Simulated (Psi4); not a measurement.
# [GeH5]− (SMILES [H][Ge-]([H])([H])([H])[H]): DSD-PBEP86/def2-TZVPP (density fitting for correlation), part 2 of 2

Psi4 1.11. The steps go on from the part before.

### 3 Doublet neutral GeH5, same level

The input, geh5_ase.py:

```python
import numpy as np
from ase.calculators.psi4 import Psi4
from ase import Atoms

mol = Atoms(['Ge', 'H', 'H', 'H', 'H', 'H'], positions=[
    [0.000170, -0.001050, 0.006590],
    [-0.023480, -0.005740, 1.768690],
    [0.022000, 0.009450, -1.774870],
    [1.514900, 0.010990, 0.015670],
    [-0.767040, 1.304120, 0.000050],
    [-0.746540, -1.317780, -0.016130],
])
calc = Psi4(atoms=mol, method='dsd-pbep86', basis='def2-TZVPP', memory='1600MB', num_threads=1, charge=0, multiplicity=2, label='psi4-calc', reference='uks')
calc.psi4.set_options({'puream': True, 'e_convergence': 1e-09, 'd_convergence': 1e-08, 'scf_type': 'pk', 'dft_radial_points': 99, 'dft_spherical_points': 590, 'num_frozen_docc': 9, 'maxiter': 200})
mol.calc = calc

print(f'energy: {mol.get_potential_energy():.6f} eV')
```

Run with:

```sh
$ python geh5_ase.py
```

psi4-calc.dat:

```text
=> Loading Basis Set <=

    Name: DEF2-TZVPP
    Role: ORBITAL
    Keyword: BASIS

         ---------------------------------------------------------
                                   SCF
                              UKS Reference
                        1 Threads,   1525 MiB Core
         ---------------------------------------------------------

  ==> Geometry <==

    Molecular point group: c1
    Full point group: C1

    Geometry (in Angstrom), charge = 0, multiplicity = 2:

       Center              X                  Y                   Z               Mass
    ------------   -----------------  -----------------  -----------------  -----------------
         GE           0.000012891330    -0.000080283626     0.000504676404    73.921177761000
         H           -0.023637108670    -0.004770283626     1.762604676404     1.007825032230
         H            0.021842891330     0.010419716374    -1.780955323596     1.007825032230
         H            1.514742891330     0.011959716374     0.009584676404     1.007825032230
         H           -0.767197108670     1.305089716374    -0.006035323596     1.007825032230
         H           -0.746697108670    -1.316810283626    -0.022215323596     1.007825032230

  Running in c1 symmetry.

  Rotational constants: A =      2.43177  B =      1.72132  C =      1.72070 [cm^-1]
  Rotational constants: A =  72902.50399  B =  51603.78275  C =  51585.27060 [MHz]
  Nuclear repulsion =   54.779714481381419

  Charge       = 0
  Multiplicity = 2
  Electrons    = 37
  Nalpha       = 19
  Nbeta        = 18

  ==> Algorithm <==

  SCF Algorithm Type is PK.
  DIIS enabled.
  MOM disabled.
  Fractional occupation disabled.
  Guess Type is SAD.
  Energy threshold   = 1.00e-09
  Density threshold  = 1.00e-08
  Integral threshold = 1.00e-12

  ==> Primary Basis <==

  Basis Set: DEF2-TZVPP
    Blend: DEF2-TZVPP
    Number of shells: 46
    Number of basis functions: 118
    Number of Cartesian functions: 130
    Spherical Harmonics?: true
    Max angular momentum: 3

  ==> DFT Potential <==

   => LibXC <=

    Version 7.1.2

   => Composite Functional: DSD-PBEP86 <=

    DSD-PBEP86 SCS Double Hybrid XC Functional (not dispersion corrected)

    Deriv               =              1
    GGA                 =           TRUE
    Meta                =          FALSE

    Exchange Hybrid     =           TRUE
    MP2 Hybrid          =           TRUE

   => Exchange Functionals <=

    0.2800     XC_GGA_X_PBE

   => Exact (HF) Exchange <=

    0.7200               HF

   => Correlation Functionals <=

    0.4400     XC_GGA_C_P86

   => MP2 Correlation <=

    MP2 SCS Hybrid      =           TRUE
    MP2 OS Alpha        =       0.510000
    MP2 SS Alpha        =       0.360000

   => LibXC Density Thresholds  <==

    XC_GGA_C_P86:  1.00E-15
    XC_GGA_X_PBE:  1.00E-15

   => Molecular Quadrature <=

    Radial Scheme          =       TREUTLER
    Pruning Scheme         =           NONE
    Nuclear Scheme         =       TREUTLER

    Blocking Scheme        =         OCTREE
    BS radius alpha        =              1
    Pruning alpha          =              1
    Radial Points          =             99
    Spherical Points       =            590
    Total Points           =         334311
    Total Blocks           =           2486
    Max Points             =            256
    Max Functions          =            118
    Weights Tolerance      =       1.00E-15

  ==> Integral Setup <==

  Using in-core PK algorithm.
   Calculation information:
      Number of atoms:                   6
      Number of AO shells:              46
      Number of primitives:             78
      Number of atomic orbitals:       130
      Number of basis functions:       118

      Integral cutoff                 1.00e-12
      Number of threads:                 1

  Performing in-core PK
  Using 49301462 doubles for integral storage.
  We computed 579021 shell quartets total.
  Whereas there are 584821 unique shell quartets.

  ==> DiskJK: Disk-Based J/K Matrices <==

    J tasked:                  Yes
    K tasked:                  Yes
    wK tasked:                  No
    Memory [MiB]:             1029
    Schwarz Cutoff:          1E-12

  Cached 11.1% of DFT collocation blocks in 0.111 [GiB].

  Minimum eigenvalue in the overlap matrix is 4.0739361236E-03.
  Reciprocal condition number of the overlap matrix is 7.6208488449E-04.
    Using symmetric orthogonalization.

  ==> Pre-Iterations <==

  SCF Guess: Superposition of Atomic Densities via on-the-fly atomic UHF (no occupation information).

   -------------------------
    Irrep   Nso     Nmo
   -------------------------
     A        118     118
   -------------------------
    Total     118     118
   -------------------------

  ==> Iterations <==

                        Total Energy        Delta E     RMS |[F,P]|

   @UKS iter SAD: -2075.26515850839996   -2.07527e+03   0.00000e+00
   @UKS iter   1: -2077.35585165119528   -2.09069e+00   2.49021e-02 ADIIS/DIIS
   @UKS iter   2: -2076.88158186313376    4.74270e-01   3.27595e-02 ADIIS/DIIS
   @UKS iter   3: -2078.87678469075126   -1.99520e+00   7.16414e-04 ADIIS/DIIS
   @UKS iter   4: -2078.88166763867594   -4.88295e-03   2.85063e-04 ADIIS/DIIS
   @UKS iter   5: -2078.88231811801506   -6.50479e-04   6.50369e-05 DIIS
   @UKS iter   6: -2078.88244094206493   -1.22824e-04   2.14152e-05 DIIS
   @UKS iter   7: -2078.88245519543852   -1.42534e-05   4.66409e-06 DIIS
   @UKS iter   8: -2078.88245600970686   -8.14268e-07   2.09179e-06 DIIS
   @UKS iter   9: -2078.88245626697199   -2.57265e-07   1.15644e-06 DIIS
   @UKS iter  10: -2078.88245632921098   -6.22390e-08   6.69015e-07 DIIS
   @UKS iter  11: -2078.88245637109003   -4.18790e-08   2.82884e-07 DIIS
   @UKS iter  12: -2078.88245637729779   -6.20776e-09   7.50534e-08 DIIS
   @UKS iter  13: -2078.88245637757882   -2.81034e-10   2.26446e-08 DIIS
   @UKS iter  14: -2078.88245637765249   -7.36691e-11   2.36017e-09 DIIS
  Energy and wave function converged.

  ==> Post-Iterations <==

   Electrons on quadrature grid:
      Nalpha   =   18.9999999197 ; deviation = -8.025e-08
      Nbeta    =   17.9999999788 ; deviation = -2.120e-08
      Ntotal   =   36.9999998985 ; deviation = -1.015e-07

   @Spin Contamination Metric:   5.040658738E-02
   @S^2 Expected:                7.500000000E-01
   @S^2 Observed:                8.004065874E-01
   @S   Expected:                5.000000000E-01
   @S   Observed:                5.000000000E-01

    Orbital Energies [Eh]
    ---------------------

    Alpha Occupied:

       1A   -402.965835     2A    -51.319024     3A    -45.551065
       4A    -45.549817     5A    -45.549814     6A     -6.854200
       7A     -4.896498     8A     -4.896088     9A     -4.896082
      10A     -1.495899    11A     -1.489200    12A     -1.489190
      13A     -1.487047    14A     -1.487045    15A     -0.704962
      16A     -0.488264    17A     -0.464136    18A     -0.464011
      19A     -0.350161

    Alpha Virtual:

      20A      0.083842    21A      0.124965    22A      0.125002
      23A      0.165463    24A      0.231649    25A      0.231655
      26A      0.253326    27A      0.253332    28A      0.282010
      29A      0.309362    30A      0.374960    31A      0.434200
      32A      0.434289    33A      0.484763    34A      0.510415
      35A      0.553232    36A      0.553418    37A      0.692542
      38A      0.711764    39A      0.833653    40A      0.834271
      41A      0.916197    42A      0.916866    43A      0.936156
      44A      0.936722    45A      0.973476    46A      1.006727
      47A      1.032419    48A      1.032851    49A      1.064060
      50A      1.065307    51A      1.183680    52A      1.184013
      53A      1.270506    54A      1.310247    55A      1.422005
      56A      1.422069    57A      1.472275    58A      1.555660
      59A      1.556892    60A      1.636376    61A      1.636714
      62A      1.641708    63A      1.642311    64A      1.756419
      65A      2.555995    66A      2.593052    67A      2.662761
      68A      2.663060    69A      2.808752    70A      2.808824
      71A      2.873542    72A      2.903764    73A      2.903845
      74A      3.255825    75A      3.317312    76A      3.331368
      77A      3.331542    78A      3.334989    79A      3.335214
      80A      3.340635    81A      3.340834    82A      3.406771
      83A      3.407187    84A      3.593830    85A      3.624726
      86A      3.625992    87A      3.634816    88A      3.656347
      89A      3.657489    90A      3.813054    91A      3.813592
      92A      3.831218    93A      3.841261    94A      3.876924
      95A      3.942558    96A      3.942813    97A      3.999814
      98A      4.000572    99A      4.005384   100A      4.007796
     101A      4.090135   102A      4.191497   103A      4.191816
     104A      4.241910   105A      4.243629   106A      4.260193
     107A      4.282585   108A      4.509177   109A      4.510699
     110A      4.592453   111A      4.602064   112A      4.780982
     113A      4.782835   114A      4.851600   115A      5.181620
     116A      5.182931   117A      5.786141   118A      7.130091

    Beta Occupied:

       1A   -402.966695     2A    -51.318423     3A    -45.550555
       4A    -45.549593     5A    -45.549591     6A     -6.854477
       7A     -4.897471     8A     -4.895644     9A     -4.895640
      10A     -1.488327    11A     -1.488319    12A     -1.488143
      13A     -1.488020    14A     -1.488016    15A     -0.689638
      16A     -0.439354    17A     -0.439202    18A     -0.366791

    Beta Virtual:

      19A     -0.066066    20A      0.090631    21A      0.127896
      22A      0.127928    23A      0.189880    24A      0.230864
      25A      0.230873    26A      0.256998    27A      0.257032
      28A      0.308586    29A      0.351230    30A      0.403848
      31A      0.438905    32A      0.439000    33A      0.489471
      34A      0.533970    35A      0.567363    36A      0.567514
      37A      0.717523    38A      0.719827    39A      0.844167
      40A      0.844559    41A      0.942587    42A      0.943171
      43A      0.949239    44A      0.949308    45A      0.996294
      46A      1.022468    47A      1.040982    48A      1.041430
      49A      1.069584    50A      1.071042    51A      1.188775
      52A      1.189116    53A      1.298932    54A      1.323699
      55A      1.427661    56A      1.427704    57A      1.487288
      58A      1.556942    59A      1.558170    60A      1.638498
      61A      1.638879    62A      1.642119    63A      1.642526
      64A      1.765388    65A      2.614928    66A      2.626707
      67A      2.674313    68A      2.674696    69A      2.809057
      70A      2.809123    71A      2.907360    72A      2.907449
      73A      2.925455    74A      3.263796    75A      3.324572
      76A      3.349354    77A      3.349690    78A      3.352700
      79A      3.352968    80A      3.375189    81A      3.375304
      82A      3.440536    83A      3.440903    84A      3.615077
      85A      3.644410    86A      3.645791    87A      3.652585
      88A      3.672436    89A      3.673508    90A      3.844218
      91A      3.844695    92A      3.845053    93A      3.853643
      94A      3.889838    95A      3.965327    96A      3.965898
      97A      4.034932    98A      4.035280    99A      4.046045
     100A      4.047323   101A      4.101232   102A      4.211936
     103A      4.212206   104A      4.258607   105A      4.260589
     106A      4.305863   107A      4.323059   108A      4.524781
     109A      4.526293   110A      4.603972   111A      4.608435
     112A      4.785812   113A      4.787677   114A      4.878610
     115A      5.183324   116A      5.184647   117A      5.795570
     118A      7.129442

    Final Occupation by Irrep:
              A
    DOCC [    18 ]
    SOCC [     1 ]
    NA   [    19 ]
    NB   [    18 ]

  @UKS Final Energy: -2078.88245637765249

   => Energetics <=

    Nuclear Repulsion Energy =             54.7797144813814185
    One-Electron Energy =               -3007.0074644299720603
    Two-Electron Energy =                 896.2567588612826057
    DFT Exchange-Correlation Energy =     -22.9114652903446121
    Empirical Dispersion Energy =           0.0000000000000000
    VV10 Nonlocal Energy =                  0.0000000000000000
    Total Energy =                      -2078.8824563776524883

  UHF NO Occupations:
  HONO-2 :   17  A 1.9983862
  HONO-1 :   18  A 1.9779491
  HONO-0 :   19  A 1.0000000
  LUNO+0 :   20  A 0.0220509
  LUNO+1 :   21  A 0.0016138
  LUNO+2 :   22  A 0.0008916
  LUNO+3 :   23  A 0.0008776

Computation Completed

Properties will be evaluated at   0.000000,   0.000000,   0.000000 [a0]

Properties computed using the SCF density matrix

 Multipole Moments:

 ------------------------------------------------------------------------------------
     Multipole            Electronic (a.u.)      Nuclear  (a.u.)        Total (a.u.)
 ------------------------------------------------------------------------------------

 L = 1.  Multiply by 2.5417464519 to convert [e a0] to [Debye]
 Dipole X            :          0.0013793           -0.0010073            0.0003720
 Dipole Y            :         -0.0066242            0.0062730           -0.0003512
 Dipole Z            :          0.0045840           -0.0394329           -0.0348489
 Magnitude           :                                                    0.0348527

 ------------------------------------------------------------------------------------

	total time  =         39 seconds =       0.65 minutes

   => Loading Basis Set <=

    Name: (DEF2-TZVPP AUX)
    Role: RIFIT
    Keyword: DF_BASIS_MP2

	 --------------------------------------------------------
	                          DF-MP2
	      2nd-Order Density-Fitted Moller-Plesset Theory
	              UMP2 Wavefunction,   1 Threads

	 --------------------------------------------------------

	 --------------------------------------------------------
	                 NBF =   118, NAUX =   309
	 --------------------------------------------------------
	   CLASS    FOCC     OCC    AOCC    AVIR     VIR    FVIR
	   ALPHA       9      19      10      99      99       0
	    BETA       9      18       9     100     100       0
	 --------------------------------------------------------

	-----------------------------------------------------------
	 ==================> DF-MP2 Energies <====================
	-----------------------------------------------------------
	 Reference Energy          =   -2078.8824563776524883 [Eh]
	 Singles Energy            =      -0.0000000000000000 [Eh]
	 Same-Spin Energy          =      -0.0843026520593023 [Eh]
	 Opposite-Spin Energy      =      -0.2508209200525405 [Eh]
	 Correlation Energy        =      -0.3351235721118427 [Eh]
	 Total Energy              =   -2079.2175799497645130 [Eh]
	-----------------------------------------------------------
	 ================> DF-SCS-MP2 Energies <==================
	-----------------------------------------------------------
	 SCS Same-Spin Scale       =       0.3600000000000000 [-]
	 SCS Opposite-Spin Scale   =       0.5100000000000000 [-]
	 SCS Same-Spin Energy      =      -0.0303489547413488 [Eh]
	 SCS Opposite-Spin Energy  =      -0.1279186692267957 [Eh]
	 SCS Correlation Energy    =      -0.3290859880828160 [Eh]
	 SCS Total Energy          =   -2079.2115423657351130 [Eh]
	-----------------------------------------------------------

    DSD-PBEP86 Energy Summary
    -------------------------
    DFT Reference Energy                  = -2078.8824563776524883
    Scaled MP2 Correlation                =    -0.1582676239681445
    @Final double-hybrid DFT total energy = -2079.0407240016206742

	total time  =          0 seconds =       0.00 minutes
```

On the terminal:

```text
energy: -56573.579701 eV
```

Run time: 41 s. Hardware: 1 thread of Intel Xeon Platinum 8259CL at 2.50GHz (Skylake/Cascade Lake), shared host; peak memory 0.79 GiB.

### 4 Results

What follows sums up all 2 parts.

At DSD-PBEP86/def2-TZVPP (density fitting for correlation), 9 core orbitals frozen:

| quantity | value |
| --- | --- |
| singlet [GeH5]−: total energy | -2079.10706 Eh |
| singlet [GeH5]−: HOMO energy (SCF part's orbitals) | -1.28 eV |
| singlet [GeH5]−: LUMO energy (SCF part's orbitals) | 7.45 eV |
| singlet [GeH5]−: HOMO–LUMO gap (to an unbound level, set by the basis) | 8.73 eV |
| doublet neutral GeH5: total energy | -2079.04072 Eh |
| doublet neutral GeH5: HOMO energy (SCF part's orbitals) (highest over α and β) | -9.53 eV |
| doublet neutral GeH5: LUMO energy (SCF part's orbitals) (lowest over α and β) | -1.80 eV |
| doublet neutral GeH5: ⟨S²⟩ | 0.800 |
| vertical detachment energy (to the doublet neutral) | 1.805 eV |

What this shows: The vertical ionisation energy comes to 1.81 eV (42 kcal/mol). −ε(HOMO) before ionisation, 1.28 eV, is 0.52 eV below this ionisation energy.
